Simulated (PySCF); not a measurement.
# C₆H₁₀O: a tour of settings

Aim: see how C₆H₁₀O (`C=C1CCC[C@@H]1O`) answers to the choice of functional, basis, grid and SCF options.

Programs: PySCF 2.14.0, with density-fitted response routines of our own. Each step states its level of theory. These are calculated values for one molecule, in the gas phase or a continuum, unless marked as measured. Atoms are numbered from 0 throughout.

## (1) Starting geometry

17 atoms, charge 0, multiplicity 1; geometry from: GFN2-xTB.

Bonds of the start (Å): C0–C1 1.32, C1–C2 1.50, C2–C3 1.53, C3–C4 1.53, C4–C5 1.53, C5–O6 1.42, C5–C1 1.52, C0–H7 1.08, C0–H8 1.08, C2–H9 1.09, C2–H10 1.09, C3–H11 1.09, C3–H12 1.09, C4–H13 1.09, C4–H14 1.09, C5–H15 1.10, O6–H16 0.96.

## (2) Nuclear shieldings: PBE0/pcSseg-1

What the job is given:

```
{"job": {"kind": "nmr", "xc": "PBE0", "basis": "pcSseg-1", "pop": true}, "charge": 0, "multiplicity": 1}
C     -1.564657     0.104893    -1.541371
C     -0.690419     0.144139    -0.551361
C     -0.023680     1.372417     0.001190
C      1.178121     0.828584     0.775129
C      0.677571    -0.508574     1.319745
C     -0.167599    -1.079302     0.177644
O      0.666257    -1.870299    -0.650512
H     -1.884462     0.996922    -2.053138
H     -2.009472    -0.819097    -1.874776
H     -0.715245     1.879710     0.680032
H      0.254767     2.076438    -0.782401
H      2.007757     0.652309     0.089930
H      1.512222     1.501222     1.563393
H      0.050012    -0.353158     2.197770
H      1.486639    -1.190048     1.573035
H     -0.997644    -1.700771     0.552022
H      0.212835    -2.023353    -1.486241
```

With the program's defaults for keys left out, this is: GIAO PBE0/pcSseg-1 NMR shielding, non-relativistic, gas phase.

Command:

```console
> OMP_NUM_THREADS=1 python probes_run.py task.json out
```

One launch serves the whole session: the jobs run in the order shown.

What it wrote:

```text
coarse grid: 13808 points
cycle   1  E = -309.3090234877  dE =  9.530e-01  |g| = 6.686e-01  |ddm| = 3.657e+00
cycle   2  E = -309.2490312612  dE =  5.999e-02  |g| = 8.969e-01  |ddm| = 1.418e+00
cycle   3  E = -309.3991468360  dE = -1.501e-01  |g| = 8.874e-02  |ddm| = 9.328e-01
cycle   4  E = -309.4006016325  dE = -1.455e-03  |g| = 3.218e-02  |ddm| = 1.065e-01
cycle   5  E = -309.4008457791  dE = -2.441e-04  |g| = 5.415e-03  |ddm| = 3.433e-02
cycle   6  E = -309.4008512895  dE = -5.510e-06  |g| = 2.296e-03  |ddm| = 6.234e-03
final grid: 132176 points
cycle   7  E = -309.4537666992  dE = -3.878e-05  |g| = 9.979e-03  |ddm| = 3.541e-02
cycle   8  E = -309.4537516226  dE =  1.508e-05  |g| = 1.336e-02  |ddm| = 1.911e-02
cycle   9  E = -309.4537884847  dE = -3.686e-05  |g| = 1.143e-03  |ddm| = 1.135e-02
cycle  10  E = -309.4537887454  dE = -2.607e-07  |g| = 2.009e-04  |ddm| = 1.129e-03
cycle  11  E = -309.4537887525  dE = -7.108e-09  |g| = 8.330e-05  |ddm| = 2.614e-04
cycle  12  E = -309.4537887539  dE = -1.370e-09  |g| = 3.456e-05  |ddm| = 9.850e-05
cycle  13  E = -309.4537887542  dE = -2.922e-10  |g| = 6.354e-06  |ddm| = 2.982e-05
converged SCF energy = -309.4537887542

GIAO shielding tensors (ppm)
atom      isotropic    diamagn.    paramagn.     s11        s22        s33       span
  0 C       72.876     251.533    -178.657    -37.644     92.260    164.011    201.655
  1 C       17.284     263.295    -246.011    -98.533     21.208    129.179    227.712
  2 C      149.446     245.843     -96.397    124.581    155.781    167.975     43.393
  3 C      159.152     246.837     -87.685    133.749    169.487    174.220     40.471
  4 C      147.923     247.298     -99.374    125.695    152.723    165.352     39.657
  5 C      108.594     241.891    -133.296     94.370    105.760    125.653     31.282
  6 O      257.754     390.113    -132.359    169.725    274.942    328.595    158.870
  7 H       26.217      30.509      -4.291     23.492     24.556     30.604      7.112
  8 H       26.278      31.202      -4.925     22.792     24.839     31.203      8.411
  9 H       29.352      29.783      -0.431     24.707     27.995     35.354     10.647
 10 H       29.047      30.176      -1.129     24.842     27.728     34.570      9.728
 11 H       29.651      29.936      -0.285     25.679     27.609     35.664      9.985
 12 H       30.058      29.214       0.844     25.349     27.603     37.222     11.873
 13 H       30.071      30.322      -0.251     25.534     28.288     36.389     10.855
 14 H       29.614      29.352       0.262     25.574     27.597     35.672     10.098
 15 H       26.975      30.983      -4.008     23.431     26.022     31.473      8.042
 16 H       31.562      33.302      -1.740     22.804     28.990     42.892     20.088
```

Run time: 76 s. Hardware: 1 thread of Intel Xeon at 2.50GHz, shared host; peak memory 0.76 GiB.

The references, computed at this level on geometries of the same kind, shield at (ppm): 1H TMS 31.72, 13C TMS 186.9, 17O H2O 336.1. Their shielding less the atom's gives the shift. The references are single molecules in the gas phase, so shifts against H2O, NH3, PH3, H3PO4 or CFCl3 are not on the usual liquid scales and can be off by tens of ppm.

```csv
atoms,environment,σ (ppm),δ (ppm),δ scaled to CDCl3
C1,fully substituted alkene carbon,17.3,169.6,163.7
C0,terminal =CH2 carbon,72.9,114.0,109.4
C5,allylic sp3 CH bonded to O,108.6,78.3,74.5
C4,sp3 CH2 in a ring,147.9,39.0,36.2
C2,allylic sp3 CH2,149.4,37.5,34.7
C3,sp3 CH2 in a ring,159.2,27.8,25.2
H7,hydrogen on a terminal =CH2 carbon,26.22,5.50,5.29
H8,hydrogen on a terminal =CH2 carbon,26.28,5.44,5.23
H15,hydrogen on an allylic sp3 CH bonded to O,26.98,4.74,4.58
H10,hydrogen on an allylic sp3 CH2,29.05,2.67,2.62
H9,hydrogen on an allylic sp3 CH2,29.35,2.36,2.33
H14,hydrogen on an sp3 CH2 in a ring,29.61,2.10,2.09
H11,hydrogen on an sp3 CH2 in a ring,29.65,2.07,2.05
H12,hydrogen on an sp3 CH2 in a ring,30.06,1.66,1.67
H13,hydrogen on an sp3 CH2 in a ring,30.07,1.65,1.66
H16,hydrogen on an alcohol oxygen,31.56,0.15,–
O6,alcohol oxygen,257.8,78.3,–
```

The scaled column applies a straight-line fit of computed shieldings to shifts measured in CDCl3 (root-mean-square error 0.16 ppm for H, 1.9 ppm for C).

The run also stored atomic charges by several schemes (e):

```csv
atoms,Mulliken,IAO,Hirshfeld,ESP fit
C0,-0.06,-0.34,-0.12,-0.65
C1,-0.39,0.01,0.01,0.15
C2,-0.11,-0.27,-0.07,-0.16
C3,-0.22,-0.26,-0.07,-0.06
C4,-0.17,-0.27,-0.08,-0.18
C5,0.09,0.08,0.04,0.29
O6,-0.43,-0.55,-0.23,-0.62
```

Mayer bond orders: C0–C1 2.00, C1–C2 1.01, C2–C3 1.03, C3–C4 1.02, C4–C5 1.01, C5–O6 0.96, C5–C1 0.95.

Ring of atoms C1, C2, C3, C4, C5: NICS(0) -2.7, NICS(1) -3.4, NICS(1)zz -2.9 ppm (means of both faces).

The fields below are evaluated on a grid from the run's orbitals.

Frontier orbitals at PBE0/pcSseg-1, with the share of their density that lies nearest to each atom:

```csv
orbital,energy (eV),lies on
HOMO,-7.33,"C0, C1 about 32 % each; O6 11 %; H9 6 %"
LUMO,-0.02,"C1 31 %; C0 24 %; H7, H8 about 8 % each"
```

ELF in a plane through or near 9 of the atoms.

Ten even steps from ' ' (0.00) to '@' (1.00):
```
                                                        
                                                        
                                                        
                                                        
            ::--..      ..::....                        
        ..%%@@@@@@::    ::++**++--    --**++            
        --@@@@@@@@**  ..--++--++==..--@@@@@@**          
        ..##@@@@@@++--==##**::++%%**%%@@@@@@@@..        
          ::****::--##--++@@**####==##@@@@@@##..        
        ::**%%##++--%%####**::::++##**++++==..          
      ..%%@@@@@@%%====##%%%%====**####--                
        %%@@@@@@##....**##::**%%==--++++::              
        ==@@@@%%::  ..==--++--%%##**@@@@##==            
                      ::====--::::%%@@@@@@##            
                        ......    **@@@@@@++            
                        ....        ----..              
                                                        
                                                        
                                                        
                                                        
```
The map spans 10.9 Å across and 9.4 Å up, centred on the molecule. Atoms in the plane (x, y in Å): C0 (-2.1, 0.5), C1 (-0.8, 0.3), C2 (0.2, 1.4), C4 (1.3, -0.7), C5 (-0.2, -1.1), H7 (-2.6, 1.5), H8 (-2.8, -0.3), H12 (2.4, 1.1), H14 (1.9, -1.5).

On the surface of density 0.002 e/bohr³ the electrostatic potential runs from -1.59 V near O6 to 1.78 V near H16.

## (3) TDDFT and polarisability: BHandHLYP/def2-SVPD

Same as in step 2 but for these lines:

```diff
@@ -1,2 +1,2 @@
-{"job": {"kind": "nmr", "xc": "PBE0", "basis": "pcSseg-1", "pop": true}, "charge": 0, "multiplicity": 1}
+{"job": {"kind": "uv", "xc": "BHandHLYP", "basis": "def2-SVPD", "nstates": 1, "ntriplets": 5, "tda": true}, "charge": 0, "multiplicity": 1}
 C     -1.564657     0.104893    -1.541371
```

Level: TDA BHandHLYP/def2-SVPD, vertical, gas phase, core orbitals frozen in the response.

What it wrote:

```text
coarse grid: 13808 points
cycle   1  E = -309.3383578610  dE =  1.125e+00  |g| = 5.866e-01  |ddm| = 6.938e+00
cycle   2  E = -309.3426137163  dE = -4.256e-03  |g| = 6.217e-01  |ddm| = 1.850e+00
cycle   3  E = -309.4141969372  dE = -7.158e-02  |g| = 6.603e-02  |ddm| = 8.823e-01
cycle   4  E = -309.4149740001  dE = -7.771e-04  |g| = 2.782e-02  |ddm| = 1.751e-01
cycle   5  E = -309.4151704348  dE = -1.964e-04  |g| = 4.161e-03  |ddm| = 6.857e-02
cycle   6  E = -309.4151745784  dE = -4.144e-06  |g| = 9.753e-04  |ddm| = 1.273e-02
final grid: 132176 points
cycle   7  E = -309.4592093111  dE = -2.691e-05  |g| = 3.218e-03  |ddm| = 1.225e-01
cycle   8  E = -309.4592092182  dE =  9.296e-08  |g| = 3.389e-03  |ddm| = 1.796e-02
cycle   9  E = -309.4592120941  dE = -2.876e-06  |g| = 4.176e-04  |ddm| = 6.752e-03
cycle  10  E = -309.4592121312  dE = -3.716e-08  |g| = 1.689e-04  |ddm| = 1.014e-03
cycle  11  E = -309.4592121387  dE = -7.403e-09  |g| = 1.623e-05  |ddm| = 4.974e-04
cycle  12  E = -309.4592121387  dE = -7.924e-11  |g| = 6.550e-06  |ddm| = 6.952e-05
converged SCF energy = -309.4592121387

Static polarisability (au): isotropic 71.842, principal 59.673 70.161 85.691

Singlet excitations
state   eV       nm        f      main configurations
  1   7.0410    176.1   0.08372   H->L 0.57, H->L+1 0.36

Triplet excitations (Tamm-Dancoff, eV): 4.1008 6.7588 6.9182 7.4073 7.7680
```

Run time: 86 s. Hardware: 1 thread of Intel Xeon at 2.50GHz, shared host; peak memory 0.85 GiB.

The orbitals next to the gap, with their largest atomic shares:

```csv
orbital,eV,atoms
HOMO−3,-10.91,"C3 26 %, C4 20 %, C2 14 %"
HOMO−2,-10.36,"C5 20 %, O6 16 %, C4 16 %"
HOMO−1,-9.38,"O6 50 %, C5 16 %, H15 10 %"
HOMO,-8.38,"C0 38 %, C1 32 %, C2 7 %"
LUMO,0.84,"C0 21 %, C1 20 %, C5 8 %"
LUMO+1,1.19,"C0 22 %, O6 13 %, C1 11 %"
LUMO+2,1.67,"C3 13 %, H12 13 %, O6 10 %"
```

With each of the 1 states as a Gaussian band of 0.4 eV half-width at 1/e, the curve within the window shown has maxima at 176 nm (ε 3,400) L/(mol cm). Beyond the last state computed it falls off for lack of states. The curve at chosen wavelengths:

```tsv
nm	ε (L/mol/cm)
169	1931
170	2245
171	2545
172	2818
173	3049
174	3226
175	3341
176	3389
177	3368
178	3284
179	3141
180	2951
181	2724
182	2473
183	2208
184	1940
185	1679
186	1432
187	1204
188	998
189	816
190	659
191	526
192	414
```

Leading natural transition orbitals of singlet state 1: the hole lies on C0, C1 about 35 % each; the particle on H8 21 %; H7, H16 about 15 % each; H15 11 %.

Ground-state properties from the same run:

```csv
property,computed
dipole moment (D),1.44
polarisability (Å³),10.65
HOMO–LUMO gap (eV),9.22
−ε(HOMO) (eV),8.38
```

## (4) Excited states and response: LC-wPBE/MINI

Same as in step 3 but for these lines:

```diff
@@ -1,2 +1,2 @@
-{"job": {"kind": "uv", "xc": "BHandHLYP", "basis": "def2-SVPD", "nstates": 1, "ntriplets": 5, "tda": true}, "charge": 0, "multiplicity": 1}
+{"job": {"kind": "uv", "xc": "LC-wPBE", "basis": "MINI", "nstates": 1, "ntriplets": 0, "tda": false, "grid": 4}, "charge": 0, "multiplicity": 1}
 C     -1.564657     0.104893    -1.541371
```

With the program's defaults for keys left out, this is: TDDFT LC-wPBE/MINI, vertical, gas phase, core orbitals frozen in the response.

What it wrote:

```text
coarse grid: 13808 points
cycle   1  E = -307.1445664316  dE =  1.789e+00  |g| = 4.387e-01  |ddm| = 6.141e+00
cycle   2  E = -307.1967288927  dE = -5.216e-02  |g| = 2.635e-01  |ddm| = 1.095e+00
cycle   3  E = -307.2166502334  dE = -1.992e-02  |g| = 2.853e-02  |ddm| = 3.903e-01
cycle   4  E = -307.2169721514  dE = -3.219e-04  |g| = 1.614e-02  |ddm| = 8.240e-02
cycle   5  E = -307.2170522188  dE = -8.007e-05  |g| = 1.516e-03  |ddm| = 2.499e-02
cycle   6  E = -307.2170536059  dE = -1.387e-06  |g| = 4.712e-04  |ddm| = 4.250e-03
final grid: 356992 points
cycle   7  E = -307.2158984159  dE = -2.309e-05  |g| = 2.393e-03  |ddm| = 1.883e-02
cycle   8  E = -307.2159005682  dE = -2.152e-06  |g| = 1.154e-03  |ddm| = 6.419e-03
cycle   9  E = -307.2159009107  dE = -3.425e-07  |g| = 2.234e-04  |ddm| = 2.068e-03
cycle  10  E = -307.2159009292  dE = -1.855e-08  |g| = 1.050e-04  |ddm| = 4.819e-04
cycle  11  E = -307.2159009330  dE = -3.740e-09  |g| = 1.189e-05  |ddm| = 2.045e-04
cycle  12  E = -307.2159009331  dE = -8.708e-11  |g| = 3.706e-06  |ddm| = 3.094e-05
converged SCF energy = -307.2159009331

Static polarisability (au): isotropic 43.647, principal 32.627 42.045 56.269

Singlet excitations
state   eV       nm        f      main configurations
  1   6.3812    194.3   0.00499   H->L 0.97
```

It took 33 s on 1 thread of Intel Xeon at 2.50GHz, shared host; peak memory 0.5 GiB.

Key values: HOMO -10.80 eV, LUMO 1.00 eV; lowest singlet 6.38 eV.

## (5) Shielding tensors: PBE0/IGLO-II in methanol

Same as in step 4 but for these lines:

```diff
@@ -1,2 +1,2 @@
-{"job": {"kind": "uv", "xc": "LC-wPBE", "basis": "MINI", "nstates": 1, "ntriplets": 0, "tda": false, "grid": 4}, "charge": 0, "multiplicity": 1}
+{"job": {"kind": "nmr", "xc": "PBE0", "basis": "IGLO-II", "solvent": "methanol", "pop": false, "scf": {"aux": "def2-qzvpp-jkfit", "damp": 0.1}}, "charge": 0, "multiplicity": 1}
 C     -1.564657     0.104893    -1.541371
```

Method: GIAO PBE0/IGLO-II NMR shielding, non-relativistic, IEF-PCM methanol.

What it wrote:

```text
damping 0.10 in the first 6 cycles
final grid: 132176 points
cycle   1  E = -309.4890956780  dE =  9.384e-01  |g| = 6.777e-01  |ddm| = 3.125e+00
cycle   2  E = -309.4774318555  dE =  1.166e-02  |g| = 7.558e-01  |ddm| = 1.200e+00
cycle   3  E = -309.4482353192  dE =  2.920e-02  |g| = 9.100e-01  |ddm| = 1.228e+00
cycle   4  E = -309.3720113338  dE =  7.622e-02  |g| = 1.086e+00  |ddm| = 1.664e+00
cycle   5  E = -309.2925260517  dE =  7.949e-02  |g| = 1.373e+00  |ddm| = 1.858e+00
cycle   6  E = -308.6770529301  dE =  6.155e-01  |g| = 2.114e+00  |ddm| = 4.007e+00
cycle   7  E = -308.0316678707  dE =  6.454e-01  |g| = 3.242e+00  |ddm| = 4.432e+00
cycle   8  E = -309.5416978533  dE = -1.510e+00  |g| = 4.453e-01  |ddm| = 1.280e+00
cycle   9  E = -309.5768256668  dE = -3.513e-02  |g| = 9.017e-02  |ddm| = 3.581e-01
cycle  10  E = -309.5782257748  dE = -1.400e-03  |g| = 4.928e-02  |ddm| = 9.494e-02
cycle  11  E = -309.5787782540  dE = -5.525e-04  |g| = 1.186e-02  |ddm| = 3.681e-02
cycle  12  E = -309.5788118752  dE = -3.362e-05  |g| = 1.285e-03  |ddm| = 8.889e-03
cycle  13  E = -309.5788123364  dE = -4.612e-07  |g| = 3.253e-04  |ddm| = 1.726e-03
cycle  14  E = -309.5788123615  dE = -2.515e-08  |g| = 1.286e-04  |ddm| = 4.294e-04
cycle  15  E = -309.5788123659  dE = -4.310e-09  |g| = 1.976e-05  |ddm| = 1.461e-04
cycle  16  E = -309.5788123660  dE = -1.183e-10  |g| = 4.691e-06  |ddm| = 3.332e-05
converged SCF energy = -309.5788123660

GIAO shielding tensors (ppm)
atom      isotropic    diamagn.    paramagn.     s11        s22        s33       span
  0 C       75.848     253.876    -178.028    -31.945     91.593    167.897    199.842
  1 C       18.256     254.230    -235.974    -95.901     21.430    129.239    225.140
  2 C      152.193     244.447     -92.254    126.449    158.819    171.311     44.861
  3 C      161.450     244.520     -83.071    135.686    171.215    177.449     41.764
  4 C      150.408     244.971     -94.563    127.508    155.407    168.307     40.799
  5 C      110.554     239.819    -129.266     94.894    108.192    128.575     33.681
  6 O      267.117     388.387    -121.270    183.437    289.233    328.682    145.245
  7 H       26.635      31.325      -4.690     24.027     25.100     30.778      6.751
  8 H       26.588      31.797      -5.210     23.267     25.152     31.345      8.078
  9 H       29.569      30.274      -0.705     24.803     28.331     35.575     10.772
 10 H       29.350      30.477      -1.127     25.038     28.208     34.804      9.766
 11 H       30.080      30.503      -0.423     25.955     28.267     36.018     10.063
 12 H       30.270      29.818       0.451     25.547     27.944     37.318     11.771
 13 H       30.181      30.391      -0.209     25.492     28.501     36.551     11.060
 14 H       30.175      30.073       0.103     26.102     28.304     36.120     10.018
 15 H       27.298      30.440      -3.141     23.947     26.259     31.689      7.742
 16 H       31.195      31.606      -0.411     22.173     28.507     42.904     20.731
```

Run time: 96 s. Hardware: 1 thread of Intel Xeon at 2.50GHz, shared host; peak memory 1.1 GiB.

In short: σ C1 18.3, C0 75.8, C5 110.6, C4 150.4, H8 26.59, H7 26.64 ppm.

(Continued in part 2 of 2.)
